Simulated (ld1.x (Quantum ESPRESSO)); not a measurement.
# Fluorine: generating and testing a PAW potential

Aim: build the potential from the settings below, then test how well it stands in for the atom: other configurations, scattering, ghost states and the plane-wave cutoff that it needs.

Method: ld1.x (Quantum ESPRESSO) 7.5, PBE, scalar-relativistic.

## 1. The design

Typed settings, in words:

| Property | Result |
| --- | --- |
| element | fluorine (F, Z = 9) |
| type | PAW |
| frozen core | [He] |
| valence charge | 7 |
| reference configuration | 2s2 2p5 |
| partial waves | 2s (bound): rcut 0.75, rcutus 0.80 bohr; 2s channel at -0.05 Ry: rcut 0.75, rcutus 0.80 bohr; 2p (bound): rcut 1.05, rcutus 1.30 bohr; 2p channel at 1.8 Ry: rcut 1.05, rcutus 1.30 bohr; 3d channel at -0.1 Ry: rcut 1.25, rcutus 1.40 bohr; 3d channel at 0.25 Ry: rcut 1.25, rcutus 1.40 bohr |
| local potential | all-electron potential smoothed inside 0.85 bohr (lloc = -1) |
| core correction | not asked for |
| augmentation charge | BESSEL, radius 0.65 bohr |

The nodes and maxima of the atom's own shells, from an earlier all-electron run, set the scale for the radii.

All-electron outer shells of the reference configuration (PBE, scalar-relativistic, ld1.x):

| shell | level (eV) | outermost node (bohr) | outermost maximum (bohr) |
| --- | --- | --- | --- |
| 1s | -663.37 | – | 0.11 |
| 2s | -29.90 | 0.24 | 0.76 |
| 2p | -11.11 | – | 0.71 |

## 2. Generating the potential

Input file F.in:

```
 &input
   title='F', zed=9., rel=1, dft='PBE', iswitch=3,
   config='[He] 2s2 2p5 3d-2',
   nld=3, rlderiv=1.55, eminld=-4.0, emaxld=5.0, deld=0.02
 /
 &inputp
   pseudotype=3, lpaw=.true., tm=.true., lloc=-1, rcloc=0.85,
   nlcc=.false.,
   which_augfun='BESSEL', rmatch_augfun=0.65,
   file_pseudopw='F.UPF', file_wfcaegen='ae.wfc', file_wfcncgen='nc.wfc', file_beta='beta', file_chi='chi', file_wfcusgen='us.wfc'
 /
6
2S  1  0   2.00   0.00  0.75  0.80  0.0
2S  1  0   0.00  -0.05  0.75  0.80  0.0
2P  2  1   5.00   0.00  1.05  1.30  0.0
2P  2  1   0.00   1.80  1.05  1.30  0.0
3D  3  2  -2.00  -0.10  1.25  1.40  0.0
3D  3  2  -2.00   0.25  1.25  1.40  0.0
 &test
   configts(1)='2s2 2p5'
 /
```

On the command line:

```
$ ld1.x < F.in > F.out
```

What the program wrote to F.out (without the banner and most projector matrices):

```text
     Program LD1 v.7.5
     --------------------------- All-electron run ----------------------------

     F
     scalar relativistic calculation

     atomic number is  9.00
     dft =PBE   lsd =0 sic =0 latt =0  beta=0.20 tr2=1.0E-14
     Exchange-correlation= PBE
                           (   1   4   3   4   0   0   0)
     mesh =1105 r(mesh) =  99.76081 a.u. xmin = -7.00 dx = 0.01250
     1 Ry =  13.60569312 eV, c = 137.03599908

     n l     nl                  e(Ry)          e(Ha)          e(eV)
     1 0     1S 1( 2.00)       -48.7570       -24.3785      -663.3734
     2 0     2S 1( 2.00)        -2.1976        -1.0988       -29.8996
     2 1     2P 1( 5.00)        -0.8167        -0.4083       -11.1117

     final scf error:  6.3E-15 reached in  26 iterations

     Etot =    -199.489330 Ry,     -99.744665 Ha,   -2714.190600 eV

     Ekin =     199.322998 Ry,      99.661499 Ha,    2711.927538 eV
     Encl =    -477.724055 Ry,    -238.862027 Ha,   -6499.766885 eV
     Eh   =      99.339620 Ry,      49.669810 Ha,    1351.584389 eV
     Exc  =     -20.427893 Ry,     -10.213946 Ha,    -277.935642 eV

     normalization and overlap integrals

     s(1S/1S) =  1.000000  <r> =   0.1763  <r2> =    0.0420  r(max) =   0.1139
     s(2S/2S) =  1.000000  <r> =   1.0034  <r2> =    1.2282  r(max) =   0.7617
     s(2P/2P) =  1.000000  <r> =   1.1050  <r2> =    1.6384  r(max) =   0.7066

     ------------------------ End of All-electron run ------------------------

     --------------------- Generating PAW atomic setup --------------------

      Generating local potential from pseudized AE potential:
      Matching radius rcloc =   0.8500

      Local pseudo, rcloc= 0.842 Estimated cut-off energy=    34.51 Ry

      Computing core charge for PAW:

       r > 0.28 : true rho core
       r < 0.28 : rho core = a sin(br)/r    a=  19.28  b=   8.93

      Integrated core pseudo-charge :   0.93
      Wfc-us  2S rcutus= 0.801  Estimated cut-off energy=    69.99 Ry
      Wfc-us  2S rcutus= 0.801  Estimated cut-off energy=    74.17 Ry
      Wfc-us  2P rcutus= 1.288  Estimated cut-off energy=    47.37 Ry
      Wfc-us  2P rcutus= 1.288  Estimated cut-off energy=    78.97 Ry
      Wfc-us  3D rcutus= 1.388  Estimated cut-off energy=    52.41 Ry
      Wfc-us  3D rcutus= 1.388  Estimated cut-off energy=    52.69 Ry

     Required augmentation: BESSEL   radius:    0.650000
     Suggested rho cutoff for augmentation: 231.01 Ry

     Estimated PAW energy =  -59.076604 Ryd

     The PAW screened D coefficients
     2.65274     2.26754     0.00000     0.00000     0.00000     0.00000
     2.26754     1.93941     0.00000     0.00000     0.00000     0.00000
     0.00000     0.00000    -0.83080    -0.44601     0.00000     0.00000
     0.00000     0.00000    -0.44601    -0.34291     0.00000     0.00000
     0.00000     0.00000     0.00000     0.00000    -0.00649    -0.00699
     0.00000     0.00000     0.00000     0.00000    -0.00699    -0.00743

     The PAW descreened D coefficients (US)
     1.49271     1.25399     0.00000     0.00000     0.00000     0.00000
     1.25399     1.05342     0.00000     0.00000     0.00000     0.00000
     0.00000     0.00000     3.05091     2.07649     0.00000     0.00000
     0.00000     0.00000     2.07649     1.29015     0.00000     0.00000
     0.00000     0.00000     0.00000     0.00000    -0.03769    -0.03569
     0.00000     0.00000     0.00000     0.00000    -0.03569    -0.03351

     ------------------- End of pseudopotential generation -------------------

     [... the all-electron block is printed once more ...]


     Computing logarithmic derivative in   1.54349
     Computing logarithmic derivative in   1.54349
     Computing the partial wave expansion
     R is outside the sphere for l=    0 j= 0.00
     R is outside the sphere for l=    0 j= 0.00
     R is outside the sphere for l=    1 j= 0.00
     R is outside the sphere for l=    1 j= 0.00
     R is outside the sphere for l=    2 j= 0.00
     R is outside the sphere for l=    2 j= 0.00

     ---------------------- Testing the pseudopotential ----------------------

     F
     scalar relativistic calculation

     atomic number is  9.00   valence charge is  7.00
     dft = SLA  PW   PBX  PBC   lsd =0 sic =0 latt =0  beta=0.20 tr2=1.0E-14
     mesh =1105 r(mesh) =  99.76081 xmin = -7.00 dx = 0.01250

     n l     nl             e AE (Ry)        e PS (Ry)    De AE-PS (Ry)
     1 0     2S   1( 2.00)       -2.19758       -2.19763        0.00005
     2 1     2P   1( 5.00)       -0.81670       -0.81670        0.00001

     eps = 2.7E-16  iter =  4

     Etot =    -199.489330 Ry,     -99.744665 Ha,   -2714.190600 eV
     Etotps =   -59.076704 Ry,     -29.538352 Ha,    -803.779501 eV

     Ekin =      50.391574 Ry,      25.195787 Ha,     685.612298 eV
     Encl =    -131.495709 Ry,     -65.747854 Ha,   -1789.090262 eV
     Ehrt =      42.455315 Ry,      21.227658 Ha,     577.633991 eV
     Ecxc =     -20.427885 Ry,     -10.213942 Ha,    -277.935528 eV

     ---------------------- End of pseudopotential test ----------------------
```

Wall time 1.4 s (1 thread of Neoverse-V1, shared host). This counts the later configuration tests of the new file too.

All-electron and pseudo partial waves u(r) = r·R(r), from the program's wave files:

```tsv
r (bohr)	2s AE	2s PS
0.070	-0.4364	0.1567
0.140	-0.3784	0.3091
0.210	-0.1357	0.4531
0.280	0.1485	0.5852
0.350	0.4107	0.7026
0.420	0.6268	0.8031
0.490	0.7911	0.8854
0.560	0.9062	0.9488
0.630	0.9786	0.9933
0.700	1.0159	1.0188
0.770	1.0257	1.0257
0.840	1.0144	1.0144
0.910	0.9879	0.9879
0.980	0.9505	0.9505
1.050	0.9058	0.9058
1.120	0.8567	0.8567
1.190	0.8052	0.8052
1.260	0.7530	0.7530
1.330	0.7012	0.7012
1.400	0.6506	0.6506
1.470	0.6018	0.6018
1.540	0.5552	0.5552
1.610	0.5112	0.5112
1.680	0.4697	0.4697
1.750	0.4309	0.4309
1.820	0.3947	0.3947
```

## 3. Transferability test

Input file F.test.in:

```
 &input
   title='F', zed=9., rel=1, dft='PBE', iswitch=2,
   config='[He] 2s2 2p5 3d-2'
 /
 &test
   file_pseudo='F.UPF', nconf=8,
   configts(1)='2s2 2p5',
   configts(2)='2s2 2p4',
   configts(3)='2s2 2p3',
   configts(4)='2s2 2p2',
   configts(5)='2s1 2p6',
   configts(6)='2s2 2p1',
   configts(7)='2s1 2p5',
   configts(8)='2s2 2p4.5'
 /
```

On the command line:

```
$ ld1.x < F.test.in > F.test.out
```

F.test.out, the pseudopotential blocks:

```text
     ---------------------- Testing the pseudopotential ----------------------

     F
     scalar relativistic calculation

     atomic number is  9.00   valence charge is  7.00
     dft =SLA  PW   PBX  PBC   lsd =0 sic =0 latt =0  beta=0.20 tr2=1.0E-14
     mesh =1105 r(mesh) =  99.76081 xmin = -7.00 dx = 0.01250

     n l     nl             e AE (Ry)        e PS (Ry)    De AE-PS (Ry)
     1 0     2S   1( 2.00)       -2.19758       -2.19763        0.00005
     2 1     2P   1( 5.00)       -0.81670       -0.81670        0.00001

     eps = 2.7E-16  iter =  4

     Etot =    -199.489330 Ry,     -99.744665 Ha,   -2714.190600 eV
     Etotps =   -59.076704 Ry,     -29.538352 Ha,    -803.779501 eV

     Ekin =      50.391574 Ry,      25.195787 Ha,     685.612298 eV
     Encl =    -131.495709 Ry,     -65.747854 Ha,   -1789.090262 eV
     Ehrt =      42.455315 Ry,      21.227658 Ha,     577.633991 eV
     Ecxc =     -20.427885 Ry,     -10.213942 Ha,    -277.935528 eV

     ---------------------- End of pseudopotential test ----------------------

     ---------------------- Testing the pseudopotential ----------------------

     F
     [...]
     n l     nl             e AE (Ry)        e PS (Ry)    De AE-PS (Ry)
     1 0     2S   1( 2.00)       -3.48292       -3.48304        0.00012
     2 1     2P   1( 4.00)       -2.08065       -2.08068        0.00002

     eps = 4.5E-15  iter =  9

     Etot =    -198.064175 Ry,     -99.032088 Ha,   -2694.800384 eV
     Etotps =   -57.651454 Ry,     -28.825727 Ha,    -784.387989 eV
     dEtot_ae =       1.425155 Ry
     dEtot_ps =       1.425250 Ry,   Delta E=      -0.000095 Ry

     [...]
     ---------------------- End of pseudopotential test ----------------------

     ---------------------- Testing the pseudopotential ----------------------

     F
     [...]
     n l     nl             e AE (Ry)        e PS (Ry)    De AE-PS (Ry)
     1 0     2S   1( 2.00)       -4.99731       -4.99784        0.00052
     2 1     2P   1( 3.00)       -3.60167       -3.60200        0.00033

     eps = 7.9E-16  iter =  9

     Etot =    -195.242940 Ry,     -97.621470 Ha,   -2656.415526 eV
     Etotps =   -54.829949 Ry,     -27.414974 Ha,    -745.999460 eV
     dEtot_ae =       4.246390 Ry
     dEtot_ps =       4.246755 Ry,   Delta E=      -0.000365 Ry

     [...]
     ---------------------- End of pseudopotential test ----------------------

     ---------------------- Testing the pseudopotential ----------------------

     F
     [...]
     n l     nl             e AE (Ry)        e PS (Ry)    De AE-PS (Ry)
     1 0     2S   1( 2.00)       -6.70364       -6.70516        0.00152
     2 1     2P   1( 2.00)       -5.34782       -5.34905        0.00123

     eps = 2.3E-16  iter =  9

     Etot =    -190.786158 Ry,     -95.393079 Ha,   -2595.777923 eV
     Etotps =   -50.372262 Ry,     -25.186131 Ha,    -685.349542 eV
     dEtot_ae =       8.703171 Ry
     dEtot_ps =       8.704441 Ry,   Delta E=      -0.001270 Ry

     [...]
     ---------------------- End of pseudopotential test ----------------------

     ---------------------- Testing the pseudopotential ----------------------

     F
     [...]
     n l     nl             e AE (Ry)        e PS (Ry)    De AE-PS (Ry)
     1 0     2S   1( 1.00)       -2.23280       -2.23278       -0.00003
     2 1     2P   1( 6.00)       -0.84819       -0.84822        0.00002

     eps = 6.1E-15  iter = 18

     Etot =    -198.106554 Ry,     -99.053277 Ha,   -2695.376983 eV
     Etotps =   -57.693924 Ry,     -28.846962 Ha,    -784.965819 eV
     dEtot_ae =       1.382775 Ry
     dEtot_ps =       1.382780 Ry,   Delta E=      -0.000005 Ry

     [...]
     ---------------------- End of pseudopotential test ----------------------

     ---------------------- Testing the pseudopotential ----------------------

     F
     [...]
     n l     nl             e AE (Ry)        e PS (Ry)    De AE-PS (Ry)
     1 0     2S   1( 2.00)       -8.57765       -8.58046        0.00281
     2 1     2P   1( 1.00)       -7.29740       -7.29951        0.00212

     eps = 7.8E-15  iter =  8

     Etot =    -184.479831 Ry,     -92.239915 Ha,   -2509.975963 eV
     Etotps =   -44.063958 Ry,     -22.031979 Ha,    -599.520692 eV
     dEtot_ae =      15.009499 Ry
     dEtot_ps =      15.012746 Ry,   Delta E=      -0.003247 Ry

     [...]
     ---------------------- End of pseudopotential test ----------------------

     ---------------------- Testing the pseudopotential ----------------------

     F
     [...]
     n l     nl             e AE (Ry)        e PS (Ry)    De AE-PS (Ry)
     1 0     2S   1( 1.00)       -3.49542       -3.49564        0.00022
     2 1     2P   1( 5.00)       -2.08974       -2.08991        0.00017

     eps = 8.6E-17  iter =  9

     Etot =    -196.660171 Ry,     -98.330085 Ha,   -2675.697932 eV
     Etotps =   -56.247377 Ry,     -28.123689 Ha,    -765.284551 eV
     dEtot_ae =       2.829159 Ry
     dEtot_ps =       2.829327 Ry,   Delta E=      -0.000168 Ry

     [...]
     ---------------------- End of pseudopotential test ----------------------

     ---------------------- Testing the pseudopotential ----------------------

     F
     [...]
     n l     nl             e AE (Ry)        e PS (Ry)    De AE-PS (Ry)
     1 0     2S   1( 2.00)       -2.80814       -2.80820        0.00006
     2 1     2P   1( 4.50)       -1.41356       -1.41356        0.00000

     eps = 9.1E-15  iter =  8

     Etot =    -198.934914 Ry,     -99.467457 Ha,   -2706.647396 eV
     Etotps =   -58.522248 Ry,     -29.261124 Ha,    -796.235742 eV
     dEtot_ae =       0.554415 Ry
     dEtot_ps =       0.554456 Ry,   Delta E=      -0.000041 Ry

     [...]
     ---------------------- End of pseudopotential test ----------------------
```

Energies count from the reference configuration 2s2 2p5; the error is all-electron less pseudo.

| valence configuration | charge | ΔE all-electron (eV) | error AE − PS (meV) |
| --- | --- | --- | --- |
| 2s2 2p4 | +1 | 19.390 | -1.3 |
| 2s2 2p3 | +2 | 57.775 | -5.0 |
| 2s2 2p2 | +3 | 118.413 | -17 |
| 2s1 2p6 | 0 | 18.814 | -0.1 |
| 2s2 2p1 | +4 | 204.215 | -44 |
| 2s1 2p5 | +1 | 38.493 | -2.3 |
| 2s2 2p4.5 | +0.5 | 7.543 | -0.6 |

## 4. Scattering by logarithmic derivatives

Taken from the files of the generation run. The phase is arctan(r·u′/u) with u = r·R, unwrapped, with energies in Ry. A pole is an energy at which the radial function vanishes at the test radius. The pseudo phase is shifted by a multiple of π to meet the all-electron one at the reference energy. Levels narrower than the energy grid can be missing from the poles. Left out: d, where the overlap operator is not positive , so their phases aren't trusted. The last column is the largest difference on the grid between −1 and +1 Ry.

| channel | radius (bohr) | reference (Ry) | poles AE | poles PS | window around the reference with phases within 0.05 rad (Ry) | largest difference near zero (rad) |
| --- | --- | --- | --- | --- | --- | --- |
| s | 1.54 | -2.20 | -1.01 | -1.01 | the whole range | 0.000 |
| p | 1.54 | -0.82 | 0.35 | 0.35 | the whole range | 0.000 |

Phases (rad) along the scan:

```tsv
E (Ry)	p AE	p PS	s AE	s PS
-4.00	1.205	1.205	1.017	1.017
-3.52	1.168	1.168	0.840	0.840
-3.04	1.115	1.115	0.414	0.414
-2.56	1.033	1.032	-0.518	-0.518
-2.08	0.884	0.884	-1.170	-1.170
-1.60	0.548	0.548	-1.425	-1.425
-1.12	-0.291	-0.291	-1.550	-1.550
-0.64	-1.095	-1.095	-1.627	-1.627
-0.16	-1.415	-1.415	-1.683	-1.683
0.32	-1.565	-1.565	-1.727	-1.727
0.80	-1.655	-1.655	-1.768	-1.768
1.28	-1.722	-1.722	-1.806	-1.806
1.76	-1.778	-1.778	-1.846	-1.846
2.24	-1.832	-1.832	-1.890	-1.890
2.72	-1.889	-1.889	-1.941	-1.941
3.20	-1.954	-1.954	-2.002	-2.002
3.68	-2.035	-2.035	-2.081	-2.081
4.16	-2.143	-2.143	-2.186	-2.187
4.64	-2.296	-2.297	-2.335	-2.336
```

## 5. Cutoff and ghost test in a Bessel basis

A separate test, outside the generator: the pseudo-atom's Hamiltonian at the reference potential is diagonalised in spherical Bessel functions j_l(qr) that vanish at 20 bohr, with q² up to the cutoff.

No cutoffs are read. The overlap operator is not positive in d (lowest eigenvalue -4.662), so the test is not defined there. The ghost test is not conclusive.

## 6. Results

| quantity | value |
| --- | --- |
| cutoffs | not determined |
| bound ghosts | not determined |
| largest test error (AE − PS) | -44 meV, for 2s2 2p1 |
| largest phase difference near zero energy, channels read | 0.000 rad |
| lowest eigenvalue of the overlap (Bessel basis) | -4.662 (d) |

**Reading.** The overlap operator is not positive definite in d, so a plane-wave run would break down once the basis is large enough. By total energies transferability is fair: the largest error is 44 meV on 204.2 eV, for 2s2 2p1. That test lies far up in energy; among those under 40 eV, nearer to bonding, the largest error is 2.3 meV. No cutoffs are read. Ghosts could not be judged. Near zero energy the phases of the channels with partial waves that could be evaluated agree within 0.001 rad. All of this concerns the isolated atom, not yet a solid.
